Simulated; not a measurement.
# GaGe2: a trial structure relaxed, part 2 of 3

Aim: relax GaGe2 from this start, beta-cristobalite type (Fd-3m, No. 227), and see where it ends.

DFT r2SCAN, scalar-relativistic, plane waves, PAW. Earlier steps stand in the parts before.

**3. Rough relaxation on the coarse mesh**

File input.yaml:

```yaml
crystal:
  lattice:
    - [0.0, 4.1501948232, 4.1501948232]
    - [4.1501948232, 0.0, 4.1501948232]
    - [4.1501948232, 4.1501948232, 0.0]
  atoms:
    - { symbol: Ga, position: [0.5, 0.5, 0.5] }
    - { symbol: Ga, position: [0.75, 0.75, 0.75] }
    - { symbol: Ge, position: [0.625, 0.625, 0.625] }
    - { symbol: Ge, position: [0.125, 0.625, 0.625] }
    - { symbol: Ge, position: [0.625, 0.625, 0.125] }
    - { symbol: Ge, position: [0.625, 0.125, 0.625] }
basis:
  ecutwfc: 500
kpoints:
  mp_grid: { grid: [4, 4, 4] }
hamiltonian:
  xc: r2scan
scf:
  occupations: { method: gaussian, width: 0.1 }
  lower_state_search: "off"
output:
  forces: true
  stress: true
  eigenvalues: true
relax:
  adjacent_minimum: "off"
  f_tol: 0.04
  max_steps: 70
  cell: { stress_tol: 0.4 }
```

Log:

```text
Warning: RAYON_NUM_THREADS=1 ignored (pool sized by the plan → 1); use --threads N
Engine: dft, x86_64-unknown-linux-gnu
Pseudopotentials: kind: paw
Pseudopotential: Ga, paw, valence charge 13, recommended cutoff 500 eV (meta_gga), Ga.paw
Pseudopotential: Ge, paw, valence charge 14, recommended cutoff 500 eV (meta_gga), Ge.paw
Functional definition: r2SCAN
  parameter k0 = 0.174
  parameter k1 = 0.065
  parameter a1 = 4.9479
  exchange = r2scan_x(k0 = k0, k1 = k1, a1 = a1)
  correlation = r2scan_c
Crystal: 6 atoms, lattice volume = 142.967 Å³
Basis set: ecut = 500 eV, 3695 PW (Γ), exchange–correlation on 180×180×180 points (64 copies of the dense FFT grid, shifted against one another)
Bands: 50, of which v1, the nominal top of the filled ones, is band 41 counted from 1 (40 counted from 0)
Symmetry: 48 space group operations
Space group: Fd-3m (ITA 227), of the structure as read, at distance tolerance 5.2e-5 Å
k-points: 8 of 64
Non-local potential: Ga, projectors of the file, l = 0: 2, l = 1: 2, l = 2: 3, l = 3: 1
Non-local potential: Ge, projectors of the file, l = 0: 2, l = 1: 2, l = 2: 3, l = 3: 1
PAW form: soft (Blöchl's): semilocal exchange-correlation on the pseudo side does not see the compensation charge
PAW frozen core: Ga, regenerated for the run's functional (the file was generated under x = pbe(κ = 0.804, μ = 0.2195149727645171), c = pbe(β = 0.06672455060314922))
PAW frozen core: Ge, regenerated for the run's functional (the file was generated under x = pbe(κ = 0.804, μ = 0.2195149727645171), c = pbe(β = 0.06672455060314922))
PAW one-centre angular grid: Ga, 590 points (default); XC on 160 Gauss nodes
PAW one-centre angular grid: Ge, 590 points (default); XC on 160 Gauss nodes
Initial density: superposition of atomic densities (neutral atoms: chi_scale 0, normalization atom), corrected by the library's trained network
Initial wavefunctions: pseudopotential atomic-orbital guess
Functional: x = r2scan, c = r2scan; τ floored in thin density (d = 2e-4 eV/Å³)
SCF iter   1: F=-24757.290892 eV  HF=-24757.302507 eV  |F-HF|=1.16e-2  |Δ(HF+E_count)|=         —  Δρ=1.26e-2  dr2=1.08e-1  dr2_τ=1.40e-1  ethr=1.77e-3  ⟨swp⟩=8.1  Hψ=1694  notcnv=0  defer=1
preconditioner: auto → LDOS  [metal: Δε(μ)=0.102 eV  Ē_g=23.259 eV  σ=0.100 eV  W_gap=0.45  n_scr=26 (ndim 8)  ℏωp=28.1 eV  f_vac=0.299  D(μ)=3.80/eV (n_scr^D=26)  β→1.0]
SCF iter   2: F=-24757.272494 eV  HF=-24757.464202 eV  |F-HF|=1.92e-1  |Δ(HF+E_count)|=   1.62e-1  Δρ=8.53e-3  dr2=5.83e-2  dr2_τ=8.90e-4  ethr=1.32e-4  ⟨swp⟩=3.0  Hψ=1042  notcnv=0  defer=29
SCF iter   3: F=-24757.388170 eV  HF=-24757.392234 eV  |F-HF|=4.06e-3  |Δ(HF+E_count)|=   7.20e-2  Δρ=1.72e-3  dr2=2.26e-3  dr2_τ=2.07e-5  ethr=7.12e-5  ⟨swp⟩=2.1  Hψ=777  notcnv=0  defer=29
SCF iter   4: F=-24757.391199 eV  HF=-24757.391251 eV  |F-HF|=5.22e-5  |Δ(HF+E_count)|=   9.82e-4  Δρ=3.30e-4  dr2=6.36e-5  dr2_τ=1.12e-6  ethr=2.76e-6  ⟨swp⟩=2.5  Hψ=727  notcnv=0  defer=29
SCF iter   5: F=-24757.391287 eV  HF=-24757.391315 eV  |F-HF|=2.81e-5  |Δ(HF+E_count)|=   6.37e-5  Δρ=1.13e-4  dr2=1.34e-5  dr2_τ=1.38e-7  ethr=7.76e-8  ⟨swp⟩=2.0  Hψ=701  notcnv=0  defer=29
SCF iter   6: F=-24757.391306 eV  HF=-24757.391305 eV  |F-HF|=1.26e-6  |Δ(HF+E_count)|=   9.91e-6  Δρ=2.83e-5  dr2=7.39e-7  dr2_τ=1.96e-8  ethr=1.64e-8  ⟨swp⟩=2.0  Hψ=702  notcnv=0  defer=29
SCF iter   7: F=-24757.391307 eV  HF=-24757.391307 eV  |F-HF|=1.72e-8  |Δ(HF+E_count)|=   1.49e-6  Δρ=5.93e-6  dr2=8.85e-8  dr2_τ=5.86e-10  ethr=1.22e-10  ⟨swp⟩=11.5  Hψ=2087  notcnv=0
SCF 1 converged in 7 iterations: F = -24757.391307 eV  dr2 = 8.85e-8
relax step   1: F+E_penalty+E_count = -24757.39130670 eV  Δ(F+E_penalty+E_count) = +0.000e0 eV  max|allowed force component| = 3.392e-17 eV/Å  Δτ_max = 0.0000 Å  P = +93.886 GPa  Ω = 142.967 Å³  (7 SCF iters, dr2 threshold 1.00e-7 eV, accepted)
Crystal: 6 atoms, lattice volume = 164.641 Å³
Basis set: ecut = 500 eV, 4279 PW (Γ), exchange–correlation on 180×180×180 points (64 copies of the dense FFT grid, shifted against one another)
Initial density: handed on by an earlier stage of this run
Initial wavefunctions: those handed on with the density
iter 1 solved again at ethr=1.85e-4 eV; its pass at ethr=3.10e-3 eV (dr2=1.52e-1 eV) is discarded
SCF iter   1: F=-24767.404346 eV  HF=-24766.864969 eV  |F-HF|=5.39e-1  |Δ(HF+E_count)|=         —  Δρ=8.87e-3  dr2=1.51e-1  dr2_τ=2.15e-1  ethr=1.85e-4  ⟨swp⟩=2.1  Hψ=2247  notcnv=0
preconditioner: auto → LDOS  [metal: Δε(μ)=0.110 eV  Ē_g=22.254 eV  σ=0.100 eV  W_gap=0.49  n_scr=50 (ndim 8)  ℏωp=26.2 eV  f_vac=0.347  D(μ)=3.68/eV (n_scr^D=14)  β→1.0]
SCF iter   2: F=-24767.448000 eV  HF=-24767.444725 eV  |F-HF|=3.27e-3  |Δ(HF+E_count)|=   5.80e-1  Δρ=3.02e-3  dr2=7.48e-3  dr2_τ=1.68e-4  ethr=1.84e-4  ⟨swp⟩=3.2  Hψ=869  notcnv=0
SCF iter   3: F=-24767.447161 eV  HF=-24767.450852 eV  |F-HF|=3.69e-3  |Δ(HF+E_count)|=   6.13e-3  Δρ=1.67e-3  dr2=4.21e-3  dr2_τ=2.89e-5  ethr=9.12e-6  ⟨swp⟩=2.0  Hψ=773  notcnv=0
SCF iter   4: F=-24767.449454 eV  HF=-24767.450565 eV  |F-HF|=1.11e-3  |Δ(HF+E_count)|=   2.87e-4  Δρ=8.41e-4  dr2=6.81e-4  dr2_τ=1.11e-5  ethr=5.13e-6  ⟨swp⟩=2.0  Hψ=767  notcnv=0
SCF iter   5: F=-24767.450190 eV  HF=-24767.450321 eV  |F-HF|=1.31e-4  |Δ(HF+E_count)|=   2.44e-4  Δρ=3.85e-4  dr2=1.66e-4  dr2_τ=1.59e-6  ethr=8.31e-7  ⟨swp⟩=2.0  Hψ=761  notcnv=0
SCF iter   6: F=-24767.450307 eV  HF=-24767.450338 eV  |F-HF|=3.07e-5  |Δ(HF+E_count)|=   1.68e-5  Δρ=1.62e-4  dr2=2.94e-5  dr2_τ=1.10e-7  ethr=2.03e-7  ⟨swp⟩=2.0  Hψ=729  notcnv=0
SCF iter   7: F=-24767.450328 eV  HF=-24767.450328 eV  |F-HF|=6.05e-7  |Δ(HF+E_count)|=   9.62e-6  Δρ=4.54e-5  dr2=2.18e-6  dr2_τ=1.33e-8  ethr=3.59e-8  ⟨swp⟩=2.0  Hψ=569  notcnv=0
SCF iter   8: F=-24767.450329 eV  HF=-24767.450329 eV  |F-HF|=3.58e-8  |Δ(HF+E_count)|=   2.10e-7  Δρ=5.37e-6  dr2=3.64e-8  dr2_τ=8.86e-10  ethr=7.32e-10  ⟨swp⟩=8.0  Hψ=1953  notcnv=0
SCF 2 converged in 8 iterations: F = -24767.450329 eV  dr2 = 3.64e-8
relax step   2: F+E_penalty+E_count = -24767.45032850 eV  Δ(F+E_penalty+E_count) = -1.006e1 eV  max|allowed force component| = 1.342e-16 eV/Å  Δτ_max = 0.0000 Å  P = +58.139 GPa  Ω = 164.641 Å³  energy of the carried Pulay correction = -5.315e-3 eV  (8 SCF iters, dr2 threshold 6.00e-7 eV, accepted)
Crystal: 6 atoms, lattice volume = 188.698 Å³
Basis set: ecut = 500 eV, 4813 PW (Γ), exchange–correlation on 180×180×180 points (64 copies of the dense FFT grid, shifted against one another)
iter 1 solved again at ethr=1.66e-4 eV; its pass at ethr=3.10e-3 eV (dr2=1.36e-1 eV) is discarded
SCF iter   1: F=-24774.247912 eV  HF=-24773.709147 eV  |F-HF|=5.39e-1  |Δ(HF+E_count)|=         —  Δρ=7.93e-3  dr2=1.33e-1  dr2_τ=1.79e-1  ethr=1.66e-4  ⟨swp⟩=2.0  Hψ=2485  notcnv=0
preconditioner: auto → LDOS  [insulator: Δε(μ)=0.138 eV  Ē_g=21.598 eV  σ=0.100 eV  W_gap=0.59  n_scr=50 (ndim 8)  ℏωp=24.5 eV  f_vac=0.369  D(μ)=3.16/eV (n_scr^D=14)  ε∞_Penn≈2.3  β→1.0]
SCF iter   2: F=-24774.281946 eV  HF=-24774.279896 eV  |F-HF|=2.05e-3  |Δ(HF+E_count)|=   5.71e-1  Δρ=3.38e-3  dr2=8.87e-3  dr2_τ=1.50e-4  ethr=1.62e-4  ⟨swp⟩=3.6  Hψ=845  notcnv=0
SCF iter   3: F=-24774.282951 eV  HF=-24774.284493 eV  |F-HF|=1.54e-3  |Δ(HF+E_count)|=   4.60e-3  Δρ=7.67e-4  dr2=1.38e-3  dr2_τ=1.65e-5  ethr=1.08e-5  ⟨swp⟩=2.0  Hψ=785  notcnv=0
SCF iter   4: F=-24774.283081 eV  HF=-24774.285012 eV  |F-HF|=1.93e-3  |Δ(HF+E_count)|=   5.19e-4  Δρ=7.97e-4  dr2=8.65e-4  dr2_τ=6.56e-6  ethr=1.68e-6  ⟨swp⟩=3.0  Hψ=845  notcnv=0
SCF iter   5: F=-24774.284208 eV  HF=-24774.284506 eV  |F-HF|=2.98e-4  |Δ(HF+E_count)|=   5.06e-4  Δρ=3.04e-4  dr2=1.10e-4  dr2_τ=4.55e-7  ethr=1.05e-6  ⟨swp⟩=2.0  Hψ=601  notcnv=0
SCF iter   6: F=-24774.284449 eV  HF=-24774.284458 eV  |F-HF|=9.17e-6  |Δ(HF+E_count)|=   4.80e-5  Δρ=5.53e-5  dr2=5.46e-6  dr2_τ=1.07e-7  ethr=1.34e-7  ⟨swp⟩=2.4  Hψ=735  notcnv=0
SCF iter   7: F=-24774.284457 eV  HF=-24774.284457 eV  |F-HF|=7.46e-8  |Δ(HF+E_count)|=   1.04e-6  Δρ=2.03e-5  dr2=6.29e-7  dr2_τ=1.25e-8  ethr=6.66e-9  ⟨swp⟩=3.0  Hψ=809  notcnv=0
SCF iter   8: F=-24774.284457 eV  HF=-24774.284457 eV  |F-HF|=5.14e-9  |Δ(HF+E_count)|=   1.77e-7  Δρ=4.68e-6  dr2=3.16e-8  dr2_τ=2.57e-10  ethr=7.32e-10  ⟨swp⟩=8.0  Hψ=1911  notcnv=0
SCF 3 converged in 8 iterations: F = -24774.284457 eV  dr2 = 3.16e-8
relax step   3: F+E_penalty+E_count = -24774.28445739 eV  Δ(F+E_penalty+E_count) = -6.834e0 eV  max|allowed force component| = 2.776e-17 eV/Å  Δτ_max = 0.0000 Å  P = +35.018 GPa  Ω = 188.698 Å³  energy of the carried Pulay correction = -1.041e-2 eV  (8 SCF iters, dr2 threshold 6.00e-7 eV, accepted)
[... from here on, the SCF cycles and remarks between the steps are left out ...]
relax step   4: F+E_penalty+E_count = -24778.78760007 eV  Δ(F+E_penalty+E_count) = -4.503e0 eV  max|allowed force component| = 4.163e-17 eV/Å  Δτ_max = 0.0000 Å  P = +19.836 GPa  Ω = 215.695 Å³  energy of the carried Pulay correction = -1.533e-2 eV  (7 SCF iters, dr2 threshold 6.00e-7 eV, accepted)
relax step   5: F+E_penalty+E_count = -24781.44700756 eV  Δ(F+E_penalty+E_count) = -2.659e0 eV  max|allowed force component| = 9.252e-17 eV/Å  Δτ_max = 0.0000 Å  P = +9.960 GPa  Ω = 245.152 Å³  energy of the carried Pulay correction = -1.994e-2 eV  (7 SCF iters, dr2 threshold 6.00e-7 eV, accepted)
relax step   6: F+E_penalty+E_count = -24782.71622451 eV  Δ(F+E_penalty+E_count) = -1.269e0 eV  max|allowed force component| = 9.714e-17 eV/Å  Δτ_max = 0.0000 Å  P = +3.204 GPa  Ω = 277.176 Å³  energy of the carried Pulay correction = -2.425e-2 eV  (8 SCF iters, dr2 threshold 6.00e-7 eV, accepted)
relax step   7: F+E_penalty+E_count = -24782.87958900 eV  Δ(F+E_penalty+E_count) = -1.634e-1 eV  max|allowed force component| = 1.249e-16 eV/Å  Δτ_max = 0.0000 Å  P = -0.789 GPa  Ω = 299.095 Å³  energy of the carried Pulay correction = -2.687e-2 eV  (7 SCF iters, dr2 threshold 6.00e-7 eV, accepted)
relax step   8: F+E_penalty+E_count = -24782.89064754 eV  Δ(F+E_penalty+E_count) = -1.106e-2 eV  max|allowed force component| = 5.089e-17 eV/Å  Δτ_max = 0.0000 Å  P = +0.056 GPa  Ω = 294.493 Å³  energy of the carried Pulay correction = -2.634e-2 eV  (6 SCF iters, dr2 threshold 6.00e-7 eV, accepted)
relax step   9: F+E_penalty+E_count = -24783.36964080 eV  Δ(F+E_penalty+E_count) = -4.790e-1 eV  max|allowed force component| = 5.551e-17 eV/Å  Δτ_max = 0.0000 Å  P = +2.854 GPa  Ω = 294.493 Å³  stress off target by 2.85e0 GPa  SCF on the basis re-selected at this cell (its energy is not comparable with the rows above)  (9 SCF iters)
relax step  10: F+E_penalty+E_count = -24783.56730576 eV  Δ(F+E_penalty+E_count) = -1.977e-1 eV  max|allowed force component| = 5.705e-17 eV/Å  Δτ_max = 0.0000 Å  P = +1.502 GPa  Ω = 309.380 Å³  energy of the carried Pulay correction = -2.186e-3 eV  (7 SCF iters, dr2 threshold 6.00e-7 eV, accepted)
relax step  11: F+E_penalty+E_count = -24783.66115376 eV  Δ(F+E_penalty+E_count) = -9.385e-2 eV  max|allowed force component| = 5.860e-17 eV/Å  Δτ_max = 0.0000 Å  P = +0.253 GPa  Ω = 327.782 Å³  energy of the carried Pulay correction = -4.864e-3 eV  (7 SCF iters, dr2 threshold 6.00e-7 eV, accepted)
iter 1 solved again at ethr=3.02e-7 eV; its pass at ethr=3.10e-3 eV (dr2=2.48e-4 eV) is discarded
SCF iter   1: F=-24783.666382 eV  HF=-24783.638963 eV  |F-HF|=2.74e-2  |Δ(HF+E_count)|=         —  Δρ=2.94e-4  dr2=3.23e-5  dr2_τ=9.68e-6  ethr=3.02e-7  ⟨swp⟩=3.1  Hψ=2510  notcnv=0
preconditioner: auto → LDOS  [metal: Δε(μ)=0.023 eV  Ē_g=12.345 eV  σ=0.100 eV  W_gap=0.13  n_scr=58 (ndim 8)  ℏωp=13.3 eV  f_vac=0.451  D(μ)=5.30/eV (n_scr^D=26)  β→1.0]
SCF iter   2: F=-24783.666764 eV  HF=-24783.666769 eV  |F-HF|=4.56e-6  |Δ(HF+E_count)|=   2.78e-2  Δρ=7.24e-5  dr2=1.32e-5  dr2_τ=2.95e-7  ethr=3.94e-8  ⟨swp⟩=3.5  Hψ=963  notcnv=0
SCF iter   3: F=-24783.666772 eV  HF=-24783.666787 eV  |F-HF|=1.49e-5  |Δ(HF+E_count)|=   1.83e-5  Δρ=3.16e-5  dr2=4.79e-6  dr2_τ=1.37e-7  ethr=1.61e-8  ⟨swp⟩=2.0  Hψ=764  notcnv=0
SCF iter   4: F=-24783.666850 eV  HF=-24783.666853 eV  |F-HF|=3.26e-6  |Δ(HF+E_count)|=   6.58e-5  Δρ=1.09e-5  dr2=1.21e-6  dr2_τ=3.30e-8  ethr=5.84e-9  ⟨swp⟩=3.0  Hψ=829  notcnv=0
SCF iter   5: F=-24783.666850 eV  HF=-24783.666850 eV  |F-HF|=1.52e-7  |Δ(HF+E_count)|=   2.85e-6  Δρ=5.61e-6  dr2=9.87e-8  dr2_τ=8.23e-10  ethr=1.48e-9  ⟨swp⟩=3.6  Hψ=794  notcnv=0
SCF iter   6: F=-24783.666850 eV  HF=-24783.666850 eV  |F-HF|=6.77e-9  |Δ(HF+E_count)|=   7.48e-8  Δρ=2.14e-6  dr2=2.07e-8  dr2_τ=2.31e-10  ethr=1.20e-10  ⟨swp⟩=2.0  Hψ=732  notcnv=0
SCF iter   7: F=-24783.666850 eV  HF=-24783.666850 eV  |F-HF|=4.22e-9  |Δ(HF+E_count)|=   1.63e-8  Δρ=6.22e-7  dr2=2.46e-9  dr2_τ=1.65e-11  ethr=4.68e-12  ⟨swp⟩=5.4  Hψ=1594  notcnv=0
SCF 12 converged in 7 iterations: F = -24783.666850 eV  dr2 = 2.46e-9
relax step  12: F+E_penalty+E_count = -24783.66685006 eV  Δ(F+E_penalty+E_count) = -5.696e-3 eV  max|allowed force component| = 8.327e-17 eV/Å  Δτ_max = 0.0000 Å  P = +0.260 GPa  Ω = 327.782 Å³  stress off target by 2.60e-1 GPa  SCF on the basis re-selected at this cell (its energy is not comparable with the rows above)  (7 SCF iters)
basis re-selected at this cell: Δ(F+E_penalty+E_count) = -5.696e-3 eV, ΔP = +0.007 GPa vs the last step (what re-selecting the basis moved, of the pressure what is left beyond the Pulay correction that the steps carried, after the strain that the cell walked since its last selection, with what the two solves' SCF thresholds leave and, on support functions, any second-order correction that the steps lacked; it is no measure of the basis error at this ecutwfc). This SCF's stress stands 2.60e-1 GPa from its target on what of the cell is left free (relax.cell.stress_tol is 4.00e-1 GPa) and its largest allowed force component is 8.33e-17 eV/Å (relax.f_tol is 4.00e-2 eV/Å): within both
SCF converged after 7 iterations
Free energy (F): -24783.666850 eV
Harris-Foulkes:  -24783.666850 eV  (|F-HF|=4.22e-9)
Internal energy: -24783.640334 eV  (E = F + TS)
E sigma→0 (E₀):  -24783.653592 eV
Entropy (-TS):   -0.026516 eV (-4.419 meV/atom)
Fermi energy:    0.523300 eV
--- Per-component energies (eV) ---
  E_band       = -1394.218406
  E_kinetic    = 663.433554
  E_local      = -21513.533373  (includes V_loc(G=0)·N_el)
  E_nonlocal   = 2517.172246
  E_hartree    = 9707.679139
  E_xc         = -392.945786
  E_vxc        = -381.669660  (∫ρ·V_xc dr)
  E_paw        = -12125.516232  (= ΣΔE_a)
  E_vpaw       = -2118.462868  (= ΣTr[D̂ρ^β])
  E_aug_tail   = -0.000001  (compensation charges beyond the density's cutoff)
  E_vtau       = 23.478100  (kinetic-family band-sum trace: ∫τ·v_τ [+ j·A + Jᵃ·Aᵃ] dr)
  E_ewald      = -3634.280678
  E_core_change = -5.649203  (= ΣΔE_core)
  E_smearing   = -0.026516  (= −TS)
  E_closure    = 0.000000  (closes the sum)
  Σ components = -24783.666850   (vs F -24783.666850, Δ=0.00e0)
--- Forces (eV/Å), atoms counted from 1 ---
  atom   1  Ga     0.00000000    -0.00000000     0.00000000
  atom   2  Ga     0.00000000     0.00000000    -0.00000000
  atom   3  Ge    -0.00000000     0.00000000    -0.00000000
  atom   4  Ge    -0.00000000     0.00000000    -0.00000000
  atom   5  Ge    -0.00000000     0.00000000    -0.00000000
  atom   6  Ge    -0.00000000     0.00000000     0.00000000
  max |Σ_I F_I| component: 3.70e-17 eV/Å
--- Stress (GPa, compression-positive) ---
        0.259532       0.000000       0.000000
        0.000000       0.259532       0.000000
        0.000000       0.000000       0.259532
  P = ⅓ Tr σ = 0.2595 GPa (2.595 kbar)
--- Band table (eV; the first three rows and the last of 8) ---
  k-point 0: bands = ["-24.9444", "-24.9444", "-24.9444", "-24.9439", "-24.9439", "-24.9424", "-24.9424", "-24.9424", "-24.9419", "-24.9303", "-24.9303", "-24.9303", "-24.9004", "-24.9004", "-24.8987", "-24.8987", "-24.8987", "-24.8894", "-24.8894", "-24.8894", "-15.1605", "-15.1605", "-15.1605", "-15.1520", "-15.1520", "-15.1520", "-15.0791", "-15.0791", "-15.0649", "-15.0649", "-10.3719", "-7.6680", "-7.6680", "-7.6680", "-7.4662", "-2.4627", "-2.4627", "-2.4627", "0.1514", "0.1514", "0.6160", "1.6261", "1.6261", "1.6261", "2.5385", "2.5385", "2.5385", "4.1826", "4.1826", "4.1826"]
  k-point 1: bands = ["-24.9444", "-24.9443", "-24.9443", "-24.9438", "-24.9438", "-24.9426", "-24.9426", "-24.9424", "-24.9406", "-24.9315", "-24.9303", "-24.9303", "-24.9000", "-24.9000", "-24.8988", "-24.8979", "-24.8979", "-24.8908", "-24.8908", "-24.8894", "-15.1613", "-15.1613", "-15.1610", "-15.1517", "-15.1512", "-15.1512", "-15.0776", "-15.0776", "-15.0664", "-15.0664", "-10.2425", "-8.5974", "-7.6786", "-7.6786", "-6.3732", "-2.8024", "-2.3250", "-2.3250", "0.1061", "0.1974", "0.1974", "1.2885", "1.2885", "1.8759", "2.1087", "2.1087", "2.5446", "4.3364", "4.8767", "4.8767"]
  k-point 2: bands = ["-24.9444", "-24.9441", "-24.9441", "-24.9434", "-24.9434", "-24.9430", "-24.9430", "-24.9424", "-24.9389", "-24.9331", "-24.9303", "-24.9303", "-24.8998", "-24.8998", "-24.8989", "-24.8958", "-24.8958", "-24.8931", "-24.8931", "-24.8894", "-15.1620", "-15.1620", "-15.1615", "-15.1514", "-15.1506", "-15.1506", "-15.0755", "-15.0755", "-15.0684", "-15.0684", "-10.0449", "-9.1032", "-7.6891", "-7.6891", "-5.6554", "-3.2669", "-2.1696", "-2.1696", "-0.2909", "0.5158", "0.5158", "0.5384", "0.5384", "2.0051", "2.0051", "2.2082", "2.5507", "4.6639", "5.2233", "5.4946"]
  k-point 7: bands = ["-24.9442", "-24.9442", "-24.9437", "-24.9437", "-24.9433", "-24.9433", "-24.9428", "-24.9428", "-24.9360", "-24.9360", "-24.9302", "-24.9302", "-24.8995", "-24.8995", "-24.8972", "-24.8972", "-24.8943", "-24.8943", "-24.8920", "-24.8920", "-15.1634", "-15.1634", "-15.1566", "-15.1566", "-15.1490", "-15.1490", "-15.0719", "-15.0719", "-15.0719", "-15.0719", "-9.6459", "-9.6459", "-7.7121", "-7.7121", "-4.5137", "-4.5137", "-1.8340", "-1.8340", "-0.1827", "-0.1827", "0.3447", "0.3447", "1.3676", "1.3676", "1.5681", "1.5681", "4.1894", "4.1894", "5.5177", "5.5177"]
--- Relaxed structure (10 steps of the walk, 10 accepted, 2 SCFs on fresh bases) ---
  F+E_penalty+E_count = -24783.66685006 eV   max|allowed force component| = 8.327e-17 eV/Å   (the final SCF, on the basis selected at the relaxed cell)
  cell:  # Å, volume = 327.7823 Å³
    - [-7.77043118101942e-34, 5.4724925053568265, 5.4724925053568265]
    - [5.4724925053568265, -6.305534059854642e-34, 5.4724925053568265]
    - [5.4724925053568265, 5.4724925053568265, 1.8407031468835323e-33]
  atoms:
    - { symbol: Ga, position: [0.5, 0.5, 0.5] }
    - { symbol: Ga, position: [0.7500000000000001, 0.7500000000000001, 0.7500000000000001] }
    - { symbol: Ge, position: [0.6250000000000001, 0.6250000000000001, 0.6250000000000001] }
    - { symbol: Ge, position: [0.125, 0.6250000000000001, 0.6250000000000002] }
    - { symbol: Ge, position: [0.6250000000000001, 0.6250000000000001, 0.125] }
    - { symbol: Ge, position: [0.6250000000000001, 0.125, 0.6250000000000002] }
```

Wall time 1.9 min (1 thread of an x86-64 CPU, shared host); peak memory 1.6 GiB.

Relaxation path:

| step | energy from step 1 (eV/cell) | largest force component (eV/Å) | pressure (GPa) | volume (Å³) |
| --- | --- | --- | --- | --- |
| 1 | 0.0000 | 0.0000 | 93.89 | 142.97 |
| 2 | -10.0590 | 0.0000 | 58.14 | 164.64 |
| 3 | -16.8932 | 0.0000 | 35.02 | 188.70 |
| 4 | -21.3963 | 0.0000 | 19.84 | 215.70 |
| 5 | -24.0557 | 0.0000 | 9.96 | 245.15 |
| 6 | -25.3249 | 0.0000 | 3.20 | 277.18 |
| 7 | -25.4883 | 0.0000 | -0.79 | 299.09 |
| 8 | -25.4993 | 0.0000 | 0.06 | 294.49 |
| 9 | -25.9783 | 0.0000 | 2.85 | 294.49 |
| 10 | -26.1760 | 0.0000 | 1.50 | 309.38 |
| 11 | -26.2698 | 0.0000 | 0.25 | 327.78 |
| 12 | -26.2755 | 0.0000 | 0.26 | 327.78 |

Step 1 is the start. Steps 9, 12 each repeat the geometry before them on a plane-wave basis chosen anew, so the energy can jump there without any move.

Lengths and angles in the start's conventional setting:

|  | before | after | change |
| --- | --- | --- | --- |
| a (Å) | 8.300 | 10.945 | +31.9 % |
| b (Å) | 8.300 | 10.945 | +31.9 % |
| c (Å) | 8.300 | 10.945 | +31.9 % |
| volume (Å³/atom) | 23.83 | 54.63 | +129.3 % |
| shortest distance (Å) | 1.797 | 2.370 | +31.9 % |
| space group (0.01 Å) | Fd-3m | Fd-3m | same |

The run keeps the 48 symmetry operations of the start, so it could not have lowered the symmetry.

(Part 2 of 3 ends here.)
